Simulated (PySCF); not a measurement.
# C₃H₁₄Si₃: a tour of settings, part 3 of 3

PySCF 2.14.0. Atoms count from 0.

## 6. J couplings: WP04/6-311G**

What the job is given:

```
{"job": {"kind": "j", "xc": "WP04", "basis": "6-311G**"}, "charge": 0, "multiplicity": 1}
C     -2.170929    -0.053225    -0.521548
C     -0.800659    -0.673636    -0.763819
C      0.350620    -0.044014     0.038064
Si     0.578791     1.798054    -0.409376
Si     1.943097    -0.989377    -0.441394
Si     0.070609    -0.235232     1.917009
H     -2.169505     1.000842    -0.789040
H     -2.457135    -0.146175     0.523470
H     -2.922268    -0.558061    -1.127114
H     -0.576089    -0.599753    -1.833469
H     -0.861822    -1.741294    -0.526569
H     -0.486861     2.643251     0.140282
H      1.851528     2.287380     0.123631
H      0.576192     1.947086    -1.869233
H      2.174057    -0.872020    -1.885272
H      1.789936    -2.413088    -0.122960
H      3.103714    -0.460354     0.274116
H     -0.315626    -1.619785     2.211839
H     -0.984419     0.652450     2.417792
H      1.301620     0.087629     2.640556
```

With the program's defaults for keys left out, this is: WP04/6-311G** indirect spin-spin coupling, non-relativistic, gas phase.

Standard output:

```text
coarse grid: 16816 points
cycle   1  E = -1004.4177973327  dE = -5.730e-02  |g| = 6.612e-01  |ddm| = 3.292e+00
cycle   2  E = -1004.2737169545  dE =  1.441e-01  |g| = 9.463e-01  |ddm| = 1.258e+00
cycle   3  E = -1004.5191315688  dE = -2.454e-01  |g| = 1.434e-01  |ddm| = 9.394e-01
cycle   4  E = -1004.5239105802  dE = -4.779e-03  |g| = 5.514e-02  |ddm| = 1.649e-01
cycle   5  E = -1004.5246275899  dE = -7.170e-04  |g| = 1.231e-02  |ddm| = 4.405e-02
cycle   6  E = -1004.5246609402  dE = -3.335e-05  |g| = 3.330e-03  |ddm| = 1.276e-02
cycle   7  E = -1004.5246638264  dE = -2.886e-06  |g| = 6.036e-04  |ddm| = 3.396e-03
final grid: 144616 points
cycle   8  E = -1004.5225583006  dE = -4.676e-05  |g| = 6.512e-03  |ddm| = 3.483e-02
cycle   9  E = -1004.5225478150  dE =  1.049e-05  |g| = 8.976e-03  |ddm| = 1.154e-02
cycle  10  E = -1004.5225687179  dE = -2.090e-05  |g| = 1.108e-03  |ddm| = 7.403e-03
cycle  11  E = -1004.5225690222  dE = -3.043e-07  |g| = 3.503e-04  |ddm| = 1.166e-03
cycle  12  E = -1004.5225690503  dE = -2.807e-08  |g| = 7.591e-05  |ddm| = 3.064e-04
cycle  13  E = -1004.5225690520  dE = -1.661e-09  |g| = 2.378e-05  |ddm| = 1.156e-04
cycle  14  E = -1004.5225690521  dE = -1.351e-10  |g| = 6.397e-06  |ddm| = 2.311e-05
converged SCF energy = -1004.5225690521

Indirect spin-spin couplings (Hz)
  i      j    bonds     total        FC       PSO       DSO        SD
  0 C    1 C    1     33.368    33.464    -0.305     0.210         -
  0 C    2 C    2     -1.096    -0.955    -0.196     0.055         -
  0 C    3 Si   3     -2.686    -2.733     0.049    -0.016     0.014
  0 C    4 Si   3     -7.787    -7.728    -0.061     0.037    -0.036
  0 C    5 Si   3     -2.675    -2.722     0.049    -0.015     0.013
  0 C    6 H    1    131.383   129.481     1.147     0.755         -
  0 C    7 H    1    131.370   129.468     1.148     0.754         -
  0 C    8 H    1    131.250   129.387     1.194     0.668         -
  0 C    9 H    2     -4.362    -4.369     0.092    -0.085         -
  0 C   10 H    2     -4.364    -4.371     0.092    -0.085         -
  0 C   11 H    4      0.454     0.367    -0.092     0.179         -
  0 C   12 H    4      0.510     0.663     0.161    -0.314         -
  0 C   14 H    4     -0.304    -0.268     0.119    -0.155         -
  0 C   15 H    4     -0.304    -0.268     0.119    -0.156         -
  0 C   16 H    4      2.339     2.450     0.172    -0.283         -
  0 C   18 H    4      0.447     0.360    -0.092     0.179         -
  0 C   19 H    4      0.504     0.657     0.161    -0.314         -
  1 C    2 C    1     26.277    26.370    -0.403     0.311         -
  1 C    3 Si   2      2.619     2.388     0.183    -0.025     0.073
  1 C    4 Si   2      2.024     1.920     0.086    -0.031     0.049
  1 C    5 Si   2      2.610     2.379     0.183    -0.025     0.073
  1 C    6 H    2     -4.725    -4.776     0.104    -0.053         -
  1 C    7 H    2     -4.719    -4.770     0.104    -0.053         -
  1 C    8 H    2     -3.369    -3.413     0.150    -0.106         -
  1 C    9 H    1    133.889   132.067     0.790     1.032         -
  1 C   10 H    1    133.884   132.062     0.790     1.032         -
  1 C   11 H    3     -0.276    -0.242     0.006    -0.040         -
  1 C   12 H    3      4.871     5.058     0.165    -0.351         -
  1 C   13 H    3      1.950     1.900    -0.081     0.132         -
  1 C   14 H    3      1.319     1.283    -0.065     0.101         -
  1 C   15 H    3      1.314     1.278    -0.065     0.101         -
  1 C   16 H    3      5.649     5.852     0.162    -0.365         -
  1 C   17 H    3      1.954     1.903    -0.081     0.132         -
  1 C   18 H    3     -0.276    -0.242     0.006    -0.040         -
  1 C   19 H    3      4.871     5.057     0.165    -0.351         -
  2 C    3 Si   1    -34.818   -35.841     2.462    -0.139    -1.300
  2 C    4 Si   1    -32.427   -33.454     2.498    -0.137    -1.334
  2 C    5 Si   1    -34.848   -35.869     2.460    -0.139    -1.300
  2 C    6 H    3      2.337     2.207    -0.056     0.186         -
  2 C    7 H    3      2.332     2.202    -0.056     0.186         -
  2 C    8 H    3     10.810    10.846     0.253    -0.288         -
  2 C    9 H    2     -2.440    -2.665     0.052     0.173         -
  2 C   10 H    2     -2.439    -2.664     0.051     0.173         -
  2 C   11 H    2      3.935     4.029    -0.039    -0.055         -
  2 C   12 H    2      7.948     8.028    -0.063    -0.017         -
  2 C   13 H    2      3.838     3.910    -0.055    -0.017         -
  2 C   14 H    2      3.886     3.958    -0.043    -0.030         -
  2 C   15 H    2      3.890     3.963    -0.043    -0.030         -
  2 C   16 H    2      6.960     7.055    -0.057    -0.038         -
  2 C   17 H    2      3.831     3.903    -0.055    -0.017         -
  2 C   18 H    2      3.939     4.034    -0.040    -0.055         -
  2 C   19 H    2      7.946     8.026    -0.063    -0.017         -
  3 Si   4 Si   2     -2.151    -2.350     0.215     0.009    -0.025
  3 Si   5 Si   2     -1.467    -1.591     0.177     0.008    -0.061
  3 Si   6 H    4      0.277     0.279     0.170    -0.245     0.073
  3 Si   7 H    4      0.288     0.226    -0.016     0.043     0.036
  3 Si   9 H    3     -3.433    -3.502     0.098    -0.078     0.049
  3 Si  10 H    3    -13.466   -13.439    -0.246     0.261    -0.042
  3 Si  11 H    1   -203.874  -204.282     0.658    -0.250     0.001
  3 Si  12 H    1   -197.924  -198.307     0.624    -0.248     0.006
  3 Si  13 H    1   -202.669  -203.086     0.660    -0.249     0.006
  3 Si  14 H    3     -1.636    -1.685     0.036    -0.030     0.042
  3 Si  15 H    3     -9.291    -9.389    -0.151     0.271    -0.021
  3 Si  16 H    3     -0.631    -0.697     0.044    -0.026     0.048
  3 Si  17 H    3     -8.254    -8.330    -0.161     0.265    -0.027
  3 Si  18 H    3     -2.698    -2.732     0.036    -0.045     0.043
  3 Si  19 H    3      0.282     0.220     0.020     0.000     0.042
  4 Si   5 Si   2     -2.141    -2.338     0.214     0.009    -0.026
  4 Si   6 H    4      0.569     0.613    -0.157     0.155    -0.042
  4 Si   7 H    4      0.569     0.614    -0.157     0.155    -0.042
  4 Si   8 H    4     -1.029    -1.042    -0.162     0.167     0.007
  4 Si   9 H    3     -3.404    -3.460     0.117    -0.109     0.048
  4 Si  10 H    3     -3.396    -3.452     0.117    -0.109     0.048
  4 Si  11 H    3     -9.678    -9.777    -0.149     0.270    -0.022
  4 Si  12 H    3     -1.832    -1.879     0.065    -0.065     0.047
  4 Si  13 H    3     -0.651    -0.712     0.018     0.002     0.042
  4 Si  14 H    1   -202.617  -203.048     0.667    -0.239     0.005
  4 Si  15 H    1   -202.640  -203.072     0.667    -0.239     0.005
  4 Si  16 H    1   -202.128  -202.543     0.663    -0.240    -0.007
  4 Si  17 H    3     -0.653    -0.714     0.018     0.002     0.042
  4 Si  18 H    3     -9.684    -9.783    -0.149     0.270    -0.022
  4 Si  19 H    3     -1.828    -1.875     0.065    -0.065     0.047
  5 Si   6 H    4      0.287     0.225    -0.016     0.043     0.036
  5 Si   7 H    4      0.277     0.279     0.170    -0.245     0.073
  5 Si   9 H    3    -13.461   -13.434    -0.246     0.261    -0.042
  5 Si  10 H    3     -3.444    -3.513     0.098    -0.078     0.049
  5 Si  11 H    3     -2.695    -2.728     0.036    -0.045     0.043
  5 Si  12 H    3      0.280     0.218     0.020     0.000     0.042
  5 Si  13 H    3     -8.255    -8.332    -0.161     0.265    -0.027
  5 Si  14 H    3     -9.281    -9.379    -0.151     0.271    -0.021
  5 Si  15 H    3     -1.638    -1.686     0.036    -0.029     0.042
  5 Si  16 H    3     -0.629    -0.695     0.044    -0.026     0.048
  5 Si  17 H    1   -202.665  -203.082     0.661    -0.249     0.006
  5 Si  18 H    1   -203.884  -204.292     0.658    -0.250     0.000
  5 Si  19 H    1   -197.954  -198.337     0.625    -0.248     0.006
  6 H    7 H    2    -13.581   -13.624     2.262    -2.219         -
  6 H    8 H    2    -14.827   -14.763     2.376    -2.441         -
  6 H    9 H    3      4.021     3.883     0.234    -0.096         -
  6 H   10 H    3     13.478    13.771     2.269    -2.563         -
  6 H   11 H    5      0.909     0.170    -1.562     2.301         -
  6 H   12 H    5     -0.822    -0.097     0.458    -1.183         -
  6 H   13 H    5      0.276     0.012    -0.760     1.024         -
  6 H   16 H    5     -0.536    -0.167     0.609    -0.978         -
  6 H   17 H    5     -0.198     0.039     0.685    -0.921         -
  6 H   18 H    5      0.178    -0.090    -0.283     0.552         -
  6 H   19 H    5     -0.485    -0.009     0.597    -1.073         -
  7 H    8 H    2    -14.838   -14.774     2.375    -2.439         -
  7 H    9 H    3     13.478    13.772     2.269    -2.562         -
  7 H   10 H    3      4.025     3.887     0.234    -0.096         -
  7 H   11 H    5      0.178    -0.091    -0.283     0.552         -
  7 H   12 H    5     -0.486    -0.009     0.597    -1.073         -
  7 H   13 H    5     -0.198     0.039     0.685    -0.921         -
  7 H   16 H    5     -0.536    -0.167     0.609    -0.978         -
  7 H   17 H    5      0.275     0.012    -0.759     1.023         -
  7 H   18 H    5      0.906     0.167    -1.561     2.300         -
  7 H   19 H    5     -0.822    -0.098     0.458    -1.183         -
  8 H    9 H    3      3.473     3.388     0.207    -0.122         -
  8 H   10 H    3      3.466     3.382     0.207    -0.123         -
  8 H   12 H    5     -0.642    -0.162     0.886    -1.365         -
  8 H   19 H    5     -0.643    -0.164     0.886    -1.365         -
  9 H   10 H    2    -14.835   -15.053     1.760    -1.542         -
  9 H   11 H    4     -0.337    -0.051     0.417    -0.703         -
  9 H   12 H    4     -0.579     0.028     0.634    -1.241         -
  9 H   13 H    4      0.550    -0.014    -1.080     1.644         -
  9 H   14 H    4      0.399    -0.160    -1.090     1.648         -
  9 H   15 H    4     -0.164    -0.092     0.111    -0.183         -
  9 H   16 H    4     -0.457     0.267     0.716    -1.440         -
  9 H   17 H    4     -0.560    -0.391     0.904    -1.074         -
  9 H   18 H    4     -0.159     0.135     0.995    -1.289         -
  9 H   19 H    4      1.494     1.985     1.005    -1.496         -
 10 H   11 H    4     -0.157     0.137     0.995    -1.289         -
 10 H   12 H    4      1.493     1.984     1.005    -1.497         -
 10 H   13 H    4     -0.561    -0.391     0.905    -1.074         -
 10 H   14 H    4     -0.164    -0.092     0.112    -0.185         -
 10 H   15 H    4      0.399    -0.158    -1.088     1.646         -
 10 H   16 H    4     -0.460     0.264     0.716    -1.440         -
 10 H   17 H    4      0.553    -0.011    -1.081     1.645         -
 10 H   18 H    4     -0.337    -0.051     0.416    -0.702         -
 10 H   19 H    4     -0.578     0.030     0.634    -1.241         -
 11 H   12 H    2      4.392     5.366     0.739    -1.714         -
 11 H   13 H    2      5.605     6.629     0.732    -1.755         -
 11 H   14 H    4     -0.789    -0.157     0.636    -1.268         -
 11 H   15 H    4      3.590     4.203     0.747    -1.360         -
 11 H   16 H    4     -0.708    -0.158     0.533    -1.083         -
 11 H   17 H    4     -0.497     0.064     0.572    -1.133         -
 11 H   18 H    4      0.563    -0.047    -0.717     1.326         -
 11 H   19 H    4     -0.244    -0.052     0.157    -0.349         -
 12 H   13 H    2      3.156     4.218     0.794    -1.856         -
 12 H   14 H    4     -0.152    -0.078     0.050    -0.125         -
 12 H   15 H    4     -0.316     0.310     0.605    -1.231         -
 12 H   16 H    4      0.883     0.230    -0.696     1.349         -
 12 H   17 H    4     -0.924    -0.305     0.634    -1.253         -
 12 H   18 H    4     -0.244    -0.052     0.157    -0.349         -
 12 H   19 H    4      0.587     0.165    -0.455     0.877         -
 13 H   14 H    4      0.433    -0.050    -0.547     1.030         -
 13 H   15 H    4     -0.840    -0.274     0.606    -1.172         -
 13 H   16 H    4     -0.311    -0.021     0.264    -0.553         -
 13 H   17 H    4      3.752     4.322     0.747    -1.318         -
 13 H   18 H    4     -0.497     0.064     0.572    -1.133         -
 13 H   19 H    4     -0.924    -0.305     0.634    -1.253         -
 14 H   15 H    2      4.757     5.770     0.762    -1.774         -
 14 H   16 H    2      4.856     5.917     0.815    -1.876         -
 14 H   17 H    4     -0.838    -0.272     0.606    -1.171         -
 14 H   18 H    4      3.581     4.194     0.747    -1.359         -
 14 H   19 H    4     -0.317     0.309     0.605    -1.230         -
 15 H   16 H    2      4.867     5.928     0.815    -1.876         -
 15 H   17 H    4      0.437    -0.044    -0.546     1.027         -
 15 H   18 H    4     -0.790    -0.158     0.637    -1.268         -
 15 H   19 H    4     -0.152    -0.077     0.050    -0.125         -
 16 H   17 H    4     -0.310    -0.020     0.264    -0.554         -
 16 H   18 H    4     -0.708    -0.158     0.533    -1.083         -
 16 H   19 H    4      0.882     0.229    -0.696     1.348         -
 17 H   18 H    2      5.615     6.639     0.732    -1.756         -
 17 H   19 H    2      3.159     4.222     0.795    -1.858         -
 18 H   19 H    2      4.392     5.367     0.740    -1.715         -
```

It took 1.8 min on 1 thread of Arm Neoverse N1, shared host; peak memory 1 GiB.

This basis has no tight s functions, so the Fermi-contact terms are rough.

Key values: J(Si3,H11) -201.8 Hz, J(C1,H9) 133.9 Hz, J(C0,H6) 131.3 Hz (means over like pairs).

## 7. Comparing the runs: NMR shifts

Shifts (ppm), means over like atoms, with basis size and wall time:

```csv
run,C1,C0,C2,H11,H9,H6,Si3,functions,time
PBE0/pcSseg-1,30.9,16.8,-5.2,3.98,1.74,1.21,-62.9,193,47 s
HSE06/def2-SVPD,29.1,14.0,-3.5,4.19,1.92,1.25,-83.2,244,1.8 min
```

## 8. Comparing the runs: spin-spin couplings

Couplings (Hz), each a mean over the pairs like the one named, with basis size and wall time:

| run | Si3–H11 | C1–H9 | C0–H6 | C2–Si3 | C0–C1 | C1–C2 | H9–H10 | functions | time |
| --- | --- | --- | --- | --- | --- | --- | --- | --- | --- |
| PBE0/6-31G* | -175.4 | 145.7 | 139.6 | -49.1 | 45.8 | 41.2 | -16.2 | 124 | 57 s |
| WP04/6-311G** | -201.8 | 133.9 | 131.3 | -34.0 | 33.4 | 26.3 | -14.8 | 216 | 1.8 min |

## 9. Outcome

The summary covers parts 1 to 3.

```
                                                                quantity                                               value
                                  13C shifts against TMS (PBE0/pcSseg-1)                                30.9, 16.8, -5.2 ppm
  1H shifts against TMS (PBE0/pcSseg-1, means over atoms taken as alike)                                3.98, 1.74, 1.21 ppm
29Si shifts against TMS (PBE0/pcSseg-1, means over atoms taken as alike)                                           -62.9 ppm
                                         lowest singlet (PBE0/def2-SVPD)                         7.20 eV (172 nm), f = 0.033
                                                          lowest triplet                                             6.81 eV
                             largest coupling of the table (PBE0/6-31G*)  1J(Si,H) Si3–H11, -175.4 Hz (mean over like pairs)
                         range of the shift of Si3 (with its like atoms)                                  -83.2 to -62.9 ppm
                               range of J(Si3,H11), mean over like pairs                                 -201.8 to -175.4 Hz
```

**Reading.** Single values in the summary come from the first sound run of each kind (PBE0/pcSseg-1; PBE0/def2-SVPD; PBE0/6-31G*), which need not be the best level. At PBE0/pcSseg-1: Shielding is most anisotropic at Si3, Si4, Si5 (span 116 ppm, paramagnetic term -469 ppm). The first singlet state (HOMO→LUMO 0.98) lies at 7.20 eV and is weak. The lowest triplet lies 0.39 eV below the lowest singlet (triplets in Tamm-Dancoff, singlets in full TDDFT). In the run at PBE0/6-31G*, the largest coupling of the table is Si3–H11 (mean over like pairs), -175.4 Hz, of which the Fermi-contact term gives -175.6 Hz. Couplings across rotatable bonds belong to this one conformer; where others are populated, the observed values are averages. Across the 2 runs the shift of Si3 (with its like atoms) moves most, between -83.2 (HSE06/def2-SVPD) and -62.9 ppm (PBE0/pcSseg-1). The coupling Si3–H11, as a mean over pairs of its kind, runs from -201.8 Hz (WP04/6-311G**) to -175.4 Hz (PBE0/6-31G*). Couplings from bases without tight functions are rough.
